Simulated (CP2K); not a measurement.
**CsI (SMILES [I][Cs]) at HF/3-21G**

What is the energy change on altering one bond length of CsI at HF/3-21G? 

The calculation is run with CP2K 2026.2.

5 further runs of the same task are left out: 3 that didn't finish, 2 set aside as unsound or not needed.

## (1) The system as given

CsI has 2 atoms, charge 0, and is taken as a singlet. As SMILES, `[I][Cs]`. The bond length is the measured one.

Bond lengths: I1–Cs2 3.315 Å.

## (2) The energy at HF/3-21G

Contents of molecule.inp:

```
&global
  project molecule
  run_type ENERGY
  print_level MEDIUM
&end global
&force_eval
  method Quickstep
  &dft
    basis_set_file_name ./3_21g.basis
    potential_file_name POTENTIAL
    &qs
      method GAPW
      eps_default 1.0E-10
    &end qs
    ! real-space grids
    &mgrid
      cutoff 280
      rel_cutoff 50
      ngrids 4
    &end mgrid
    ! cluster boundary conditions
    &poisson
      periodic NONE
      poisson_solver MULTIPOLE
    &end poisson
    ! SCF settings
    &scf
      scf_guess ATOMIC
      eps_scf 1.0E-07
      max_scf 100
      added_mos 10
      &diagonalization
        algorithm STANDARD
      &end diagonalization
      &mixing
        method DIRECT_P_MIXING
        alpha 0.4
      &end mixing
    &end scf
    &xc
      &xc_functional NONE
      &end xc_functional
      &hf
        fraction 1
        &screening
          eps_schwarz 1.0E-10
        &end screening
        &memory
          max_memory 1050
        &end memory
      &end hf
    &end xc
    &print
      &moments
        periodic F
        reference COM
        max_moment 1
      &end moments
      &mo ON
        energies T
        occupation_numbers T
        ndigits 6
        &each
          qs_scf 0
        &end each
        add_last NUMERIC
      &end mo
      &lowdin ON
      &end lowdin
      &hirshfeld OFF
      &end hirshfeld
    &end print
  &end dft
  &subsys
    ! vacuum box
    &cell
      abc 9.4 9.4 12.7
      periodic NONE
    &end cell
    &coord
      I      0.000000     0.000000     0.000000
      Cs     0.000000     0.000000     3.315192
    &end coord
    &topology
      &center_coordinates
      &end center_coordinates
    &end topology
    &kind I
      basis_set 3-21G
      potential ALL
      lebedev_grid 194
      radial_grid 100
    &end kind
    &kind Cs
      basis_set 3-21G
      potential ALL
      lebedev_grid 194
      radial_grid 100
      &potential
        11 24 20
        0.50000000 0
      &end potential
    &end kind
  &end subsys
&end force_eval
```

Started as:

```
OMP_NUM_THREADS=1 cp2k.psmp -i molecule.inp -o molecule.out
```

Output:

```text
CP2K| version string:                                       CP2K version 2026.2
[...]
 GLOBAL| Method name                                                        CP2K
[...]
 GLOBAL| Run type                                                         ENERGY
[...]
 DFT| Spin restricted Kohn-Sham (RKS) calculation                            RKS
 DFT| Multiplicity                                                             1
[...]
 DFT| Charge                                                                   0
[...]
 QS| Method:                                                                GAPW
[...]
 QS| Density cutoff [a.u.]:                                                140.0
[...]
 QS| Relative density cutoff [a.u.]:                                        25.0
[...]
                             - Atoms:                                          2
[...]
                             - Spherical basis functions:                     66
[...]
 Number of electrons:                                                        108
[...]
     1 P_Mix/Diag. 0.40E+00    4.1     0.74619910    -14417.3340318983 -1.44E+04
[...]
    14 DIIS/Diag.  0.31E-07    0.2     0.00000003    -14417.4686418742  5.46E-12
  *** SCF run converged in    14 steps ***
[...]
  Overlap energy of the core charge distribution:               0.00000000000000
  Self energy of the core charge distribution:              -3291.48203041761053
  Core Hamiltonian energy:                                 -12603.92370349884004
  Hartree energy:                                             401.84610731078857
  Exchange-correlation energy:                                  0.00000000000000
  Hartree-Fock Exchange energy:                              -357.81427326974301
[...]
                     Mulliken Population Analysis
 #  Atom  Element  Kind  Atomic population                           Net charge
       1     I        1         53.921139                             -0.921139
       2     Cs       2         54.078861                              0.921139
 # Total charge                            108.000000                 -0.000000
[...]
  Dipole moment [Debye]
    X= -0.6865743E-09 Y= -0.6865831E-09 Z=  0.1509338E+02  Total=     15.0933815
 ENERGY| Total FORCE_EVAL ( QS ) energy [hartree]         -14417.468641874153036
[...]
```

It took 7.8 s on 1 thread of AMD EPYC 9R45 (Zen 5), shared host; peak memory 0.6 GiB.

## (3) The distorted shape

Contents of molecule.inp:

```
&GLOBAL
    PROJECT molecule
    RUN_TYPE ENERGY
    PRINT_LEVEL MEDIUM
&END GLOBAL

&FORCE_EVAL
    METHOD Quickstep
    &DFT
        BASIS_SET_FILE_NAME ./3_21g.basis
        POTENTIAL_FILE_NAME POTENTIAL
        CHARGE 0
        MULTIPLICITY 1
        &QS
            METHOD GAPW
            EPS_DEFAULT 1.0E-10
        &END QS
        &MGRID
            CUTOFF 280
            REL_CUTOFF 50
            NGRIDS 4
        &END MGRID
        &POISSON
            PERIODIC NONE
            POISSON_SOLVER MULTIPOLE
        &END POISSON
        &SCF
            SCF_GUESS ATOMIC
            EPS_SCF 1.0E-07
            MAX_SCF 80
            ADDED_MOS 10
            &DIAGONALIZATION
                ALGORITHM STANDARD
            &END DIAGONALIZATION
            &MIXING
                METHOD DIRECT_P_MIXING
                ALPHA 0.4
            &END MIXING
        &END SCF
        &XC
            &XC_FUNCTIONAL NONE
            &END XC_FUNCTIONAL
            &HF
                FRACTION 1
                &SCREENING
                    EPS_SCHWARZ 1.0E-10
                    SCREEN_ON_INITIAL_P F
                &END SCREENING
                &INTERACTION_POTENTIAL
                    POTENTIAL_TYPE COULOMB
                &END INTERACTION_POTENTIAL
                &MEMORY
                    MAX_MEMORY 1050
                &END MEMORY
            &END HF
        &END XC
        &PRINT
            &MOMENTS
                PERIODIC F
                REFERENCE COM
                MAX_MOMENT 1
            &END MOMENTS
            &MO ON
                ENERGIES T
                OCCUPATION_NUMBERS T
                NDIGITS 6
                &EACH
                    QS_SCF 0
                &END EACH
                ADD_LAST NUMERIC
            &END MO
            &LOWDIN ON
            &END LOWDIN
            &HIRSHFELD OFF
            &END HIRSHFELD
        &END PRINT
    &END DFT
    &SUBSYS
        &CELL
            ABC [angstrom] 9.4 9.4 16.7
            PERIODIC NONE
        &END CELL
        &COORD
            I      4.700000     4.700000     4.703300
            Cs     4.700000     4.700000    11.996700
        &END COORD
        &KIND I
            BASIS_SET 3-21G
            POTENTIAL ALL
            LEBEDEV_GRID 194
            RADIAL_GRID 100
        &END KIND
        &KIND Cs
            BASIS_SET 3-21G
            POTENTIAL ALL
            LEBEDEV_GRID 194
            RADIAL_GRID 100
            &POTENTIAL
                11 24 20
                0.50000000 0
            &END POTENTIAL
        &END KIND
    &END SUBSYS
&END FORCE_EVAL
```

Started as:

```
OMP_NUM_THREADS=1 cp2k.psmp molecule.inp > molecule.out
```

Output:

```text
CP2K| version string:                                       CP2K version 2026.2
[...]
 GLOBAL| Method name                                                        CP2K
[...]
 GLOBAL| Run type                                                         ENERGY
[...]
 DFT| Spin restricted Kohn-Sham (RKS) calculation                            RKS
 DFT| Multiplicity                                                             1
[...]
 DFT| Charge                                                                   0
[...]
 QS| Method:                                                                GAPW
[...]
 QS| Density cutoff [a.u.]:                                                140.0
[...]
 QS| Relative density cutoff [a.u.]:                                        25.0
[...]
                             - Atoms:                                          2
[...]
                             - Spherical basis functions:                     66
[...]
 Number of electrons:                                                        108
[...]
     1 P_Mix/Diag. 0.40E+00    3.9     0.74646533    -14417.1946132378 -1.44E+04
[...]
    13 DIIS/Diag.  0.37E-07    0.3     0.00000005    -14417.4074559392  3.64E-12
  *** SCF run converged in    13 steps ***
[...]
  Overlap energy of the core charge distribution:               0.00000000000000
  Self energy of the core charge distribution:              -3291.48203041761053
  Core Hamiltonian energy:                                 -12603.97400903416019
  Hartree energy:                                             402.07648421964819
  Exchange-correlation energy:                                  0.00000000000000
  Hartree-Fock Exchange energy:                              -357.78316459480891
[...]
                     Mulliken Population Analysis
 #  Atom  Element  Kind  Atomic population                           Net charge
       1     I        1         53.979609                             -0.979609
       2     Cs       2         54.020391                              0.979609
 # Total charge                            108.000000                 -0.000000
[...]
  Dipole moment [Debye]
    X=  0.6644028E-09 Y=  0.6643529E-09 Z=  0.3442156E+02  Total=     34.4215601
 ENERGY| Total FORCE_EVAL ( QS ) energy [hartree]         -14417.407455939150168
[...]
```

Run time: 8.7 s. Hardware: 1 thread of AMD EPYC 9R45 (Zen 5), shared host; peak memory 0.74 GiB.

## (4) What came out

Level: HF/3-21G.

| quantity | value |
| --- | --- |
| first shape: total energy | -14417.46864 Eh |
| first shape: dipole moment | 15.09 D |
| first shape: HOMO energy | -6.71 eV |
| first shape: LUMO energy | 0.30 eV |
| first shape: HOMO–LUMO gap | 7.01 eV |
| distorted shape: total energy | -14417.40746 Eh |
| distorted shape: dipole moment | 34.42 D |
| distorted shape: HOMO energy | -4.50 eV |
| distorted shape: LUMO energy | -1.35 eV |
| distorted shape: HOMO–LUMO gap | 3.15 eV |
| energy change with the I1–Cs2 bond stretched from 3.315 to 7.293 Å | 1.665 eV |

**Reading.** With the I1–Cs2 bond stretched from 3.315 to 7.293 Å the energy rises by 1.66 eV (161 kJ/mol). The first shape isn't relaxed at this level, so the change isn't measured from a minimum. Relativity is left out (first shape) although the molecule holds a heavy atom. Relativity is left out (distorted shape) although the molecule holds a heavy atom.
